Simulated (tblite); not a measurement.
**B3As3H3F3 ((FBAsH)3 ring): IPEA1-xTB**

Wanted: a geometry optimisation of B3As3H3F3 ((FBAsH)3 ring). 

The calculation is run with tblite 0.8.0.

5 further runs of the same task are left out: 1 that didn't finish, 4 set aside as unsound or not needed.

## Step 1: Starting point

B3As3H3F3 has 12 atoms, charge 0, and is taken as a singlet. The shape comes from GFN2-xTB, which is rough for such elements, and wasn't checked as a minimum. The run starts from this shape.

Bond lengths: B1–F2 1.331 Å, B1–As3 2.034 Å, As3–B4 2.034 Å, B4–F5 1.331 Å, B4–As6 2.034 Å, As6–B7 2.034 Å, B7–F8 1.331 Å, B1–As9 2.034 Å, B7–As9 2.034 Å, As3–H10 1.525 Å, As6–H11 1.525 Å, As9–H12 1.525 Å. Some angles: F2–B1–As3 115.3°, F2–B1–As9 115.3°, As3–B1–As9 128.6°, B1–As3–B4 79.3°, As3–B4–F5 115.3°, As3–B4–As6 128.6°, F5–B4–As6 115.3°, B4–As6–B7 79.3°, As6–B7–F8 115.3°, As6–B7–As9 128.6°.

## Step 2: A geometry optimisation at IPEA1-xTB

The input, script.py:

```python
import json
import numpy as np
from tblite.interface import Calculator
from scipy.optimize import minimize

symbols = ["B", "F", "As", "B", "F", "As", "B", "F", "As", "H", "H", "H"]
numbers = np.array([5, 9, 33, 5, 9, 33, 5, 9, 33, 1, 1, 1])
positions = np.array([  # bohr
    [0.272007, 1.360414, -2.590455],
    [-1.518660, 2.732582, -3.704411],
    [2.429224, 3.246039, -0.027798],
    [-0.337165, 1.858376, 2.252780],
    [-2.309189, 3.382307, 2.597618],
    [-0.776299, -1.719953, 3.587966],
    [-1.996571, -2.157255, -0.031105],
    [-4.468900, -1.844713, -0.376887],
    [0.088364, -2.422081, -3.249838],
    [4.156434, 0.984113, 0.423223],
    [1.929751, -2.466055, 2.935557],
    [2.531024, -2.953755, -1.816613],
])

tb = Calculator("IPEA1-xTB", numbers, positions, charge=0, uhf=0)
tb.set("verbosity", 0)
last, frames, energies, grads = [None], [], [], []

def fun(x):
    tb.update(x.reshape(-1, 3))
    last[0] = tb.singlepoint(last[0])
    return float(last[0].get('energy')), last[0].get('gradient').ravel()

def show(x):
    e, g = fun(x)
    frames.append(x.reshape(-1, 3).tolist())
    energies.append(e)
    grads.append(g.reshape(-1, 3).tolist())
    print(f"{len(energies) - 1:4d} {e:16.9f} {np.abs(g).max():12.3e} {np.linalg.norm(g):12.3e}")

print("step      energy/Eh       max grad     grad norm")
show(positions.ravel())
opt = minimize(fun, positions.ravel(), jac=True, method="BFGS", callback=show, options={"gtol": 0.001, "maxiter": 200})
print("converged:", opt.success, "-", opt.message)
fun(opt.x)
res = last[0]
final = opt.x.reshape(-1, 3)
print("final geometry (angstrom)")
for s, p in zip(symbols, final * 0.529177210903):
    print(f"{s:<2} {p[0]:12.6f} {p[1]:12.6f} {p[2]:12.6f}")
print(f"total energy: {res.get('energy'):.8f} Eh")
eps = np.atleast_2d(res.get("orbital-energies")) * 27.211386
occ = np.atleast_2d(res.get("orbital-occupations"))
filled = occ.sum(axis=0) if eps.shape[0] == 1 else occ[0]
homo = np.nonzero(filled > 0.5)[0].max()
print(f"HOMO {eps[0, homo]:.4f} eV")
if homo + 1 < eps.shape[1]:
    print(f"LUMO {eps[0, homo + 1]:.4f} eV, gap {eps[0, homo + 1] - eps[0, homo]:.4f} eV")
mu = res.get("dipole") * 2.541746
print(f"dipole: {np.linalg.norm(mu):.4f} D, components " + " ".join(f"{c:.4f}" for c in mu))
q = res.get("charges")
print("Charges:", " ".join(f"{s}{i + 1}={c:+.4f}" for i, (s, c) in enumerate(zip(symbols, q))))
out = {k: np.asarray(res.get(k)).tolist() for k in ("energy", "gradient", "charges", "dipole", "orbital-energies", "orbital-occupations")}
out.update(symbols=symbols, positions=(positions * 0.529177210903).tolist(), final=final.tolist(), frames=frames, step_energies=energies, grads=grads, success=bool(opt.success))
json.dump(out, open("results.json", "w"))
```

Started as:

```
$ python script.py
```

What it wrote:

```text
step      energy/Eh       max grad     grad norm
   0    -31.335504959    2.854e-02    7.565e-02
   1    -31.339927395    1.974e-02    4.634e-02
   2    -31.343060715    9.898e-03    2.427e-02
   3    -31.343482928    5.379e-03    1.575e-02
   4    -31.343942163    3.934e-03    1.249e-02
   5    -31.344122366    3.542e-03    1.205e-02
   6    -31.344392694    5.013e-03    1.201e-02
   7    -31.344705277    5.554e-03    1.432e-02
   8    -31.345091371    5.670e-03    1.591e-02
   9    -31.345441240    5.073e-03    1.404e-02
  10    -31.345717848    4.852e-03    1.273e-02
  11    -31.346058323    5.187e-03    1.596e-02
  12    -31.346592459    7.807e-03    2.283e-02
  13    -31.347360317    1.150e-02    2.946e-02
  14    -31.348084534    1.041e-02    2.543e-02
  15    -31.348562766    3.235e-03    7.753e-03
  16    -31.348598037    5.956e-04    1.715e-03
converged: True - Optimization terminated successfully.
final geometry (angstrom)
B      0.111774     0.674355    -1.267245
F     -0.901063     1.364251    -1.744806
As     1.277151     1.721081    -0.015621
B     -0.185972     0.917430     1.095375
F     -1.267027     1.663613     1.161795
As    -0.418084    -0.906024     1.896671
B     -0.994816    -1.041543    -0.018917
F     -2.262440    -0.746954    -0.209187
As     0.038983    -1.277430    -1.720780
H      2.323096     0.723767     0.217969
H      0.954693    -1.396483     1.762157
H      1.323716    -1.696052    -1.157392
total energy: -31.34859804 Eh
HOMO -11.6625 eV
LUMO -9.8088 eV, gap 1.8536 eV
dipole: 2.9888 D, components 2.6243 -1.3515 0.4687
Charges: B1=+0.0707 F2=-0.1088 As3=+0.0124 B4=+0.0707 F5=-0.1088 As6=+0.0124 B7=+0.0707 F8=-0.1088 As9=+0.0125 H10=+0.0257 H11=+0.0257 H12=+0.0257
```

It took 0.67 s on 1 thread of Arm Neoverse V2, shared host.

The path in brief:

```csv
step,energy from the first frame kept (eV),largest force (eV/Å)
0,0.0000,1.4794
1,-0.1203,1.0291
2,-0.2056,0.5561
3,-0.2171,0.3154
4,-0.2296,0.2200
5,-0.2345,0.2075
6,-0.2418,0.2800
7,-0.2504,0.2914
8,-0.2609,0.3109
9,-0.2704,0.2816
10,-0.2779,0.2557
11,-0.2872,0.2783
12,-0.3017,0.4292
13,-0.3226,0.6019
14,-0.3423,0.5488
15,-0.3553,0.1735
16,-0.3563,0.0319
```

After the run. Bond lengths: B1–F2 1.315 Å, B1–As3 2.005 Å, As3–B4 2.005 Å, B4–F5 1.315 Å, B4–As6 2.005 Å, As6–B7 2.005 Å, B7–F8 1.315 Å, B1–As9 2.005 Å, B7–As9 2.005 Å, As3–H10 1.464 Å, As6–H11 1.464 Å, As9–H12 1.464 Å. Some angles: F2–B1–As3 113.6°, F2–B1–As9 113.6°, As3–B1–As9 132.1°, B1–As3–B4 73.3°, As3–B4–F5 113.6°, As3–B4–As6 132.1°, F5–B4–As6 113.6°, B4–As6–B7 73.3°, As6–B7–F8 113.6°, As6–B7–As9 132.1°.

## Step 3: Results

At IPEA1-xTB:

| quantity | value |
| --- | --- |
| total energy at the end | -31.34860 Eh |
| dipole moment | 2.99 D |
| HOMO energy | -11.66 eV |
| LUMO energy | -9.81 eV |
| HOMO–LUMO gap | 1.85 eV |

In words: At the final geometry: Bond lengths: B1–F2 1.315 Å, B1–As3 2.005 Å, As3–B4 2.005 Å, B4–F5 1.315 Å, B4–As6 2.005 Å, As6–B7 2.005 Å, B7–F8 1.315 Å, B1–As9 2.005 Å, B7–As9 2.005 Å, As3–H10 1.464 Å, As6–H11 1.464 Å, As9–H12 1.464 Å. Some angles: F2–B1–As3 113.6°, F2–B1–As9 113.6°, As3–B1–As9 132.1°, B1–As3–B4 73.3°, As3–B4–F5 113.6°, As3–B4–As6 132.1°, F5–B4–As6 113.6°, B4–As6–B7 73.3°, As6–B7–F8 113.6°, As6–B7–As9 132.1°. The optimisation took 16 steps and changed the energy by -0.356 eV. Mulliken charges run from -0.11 on F5 to +0.07 on B4.
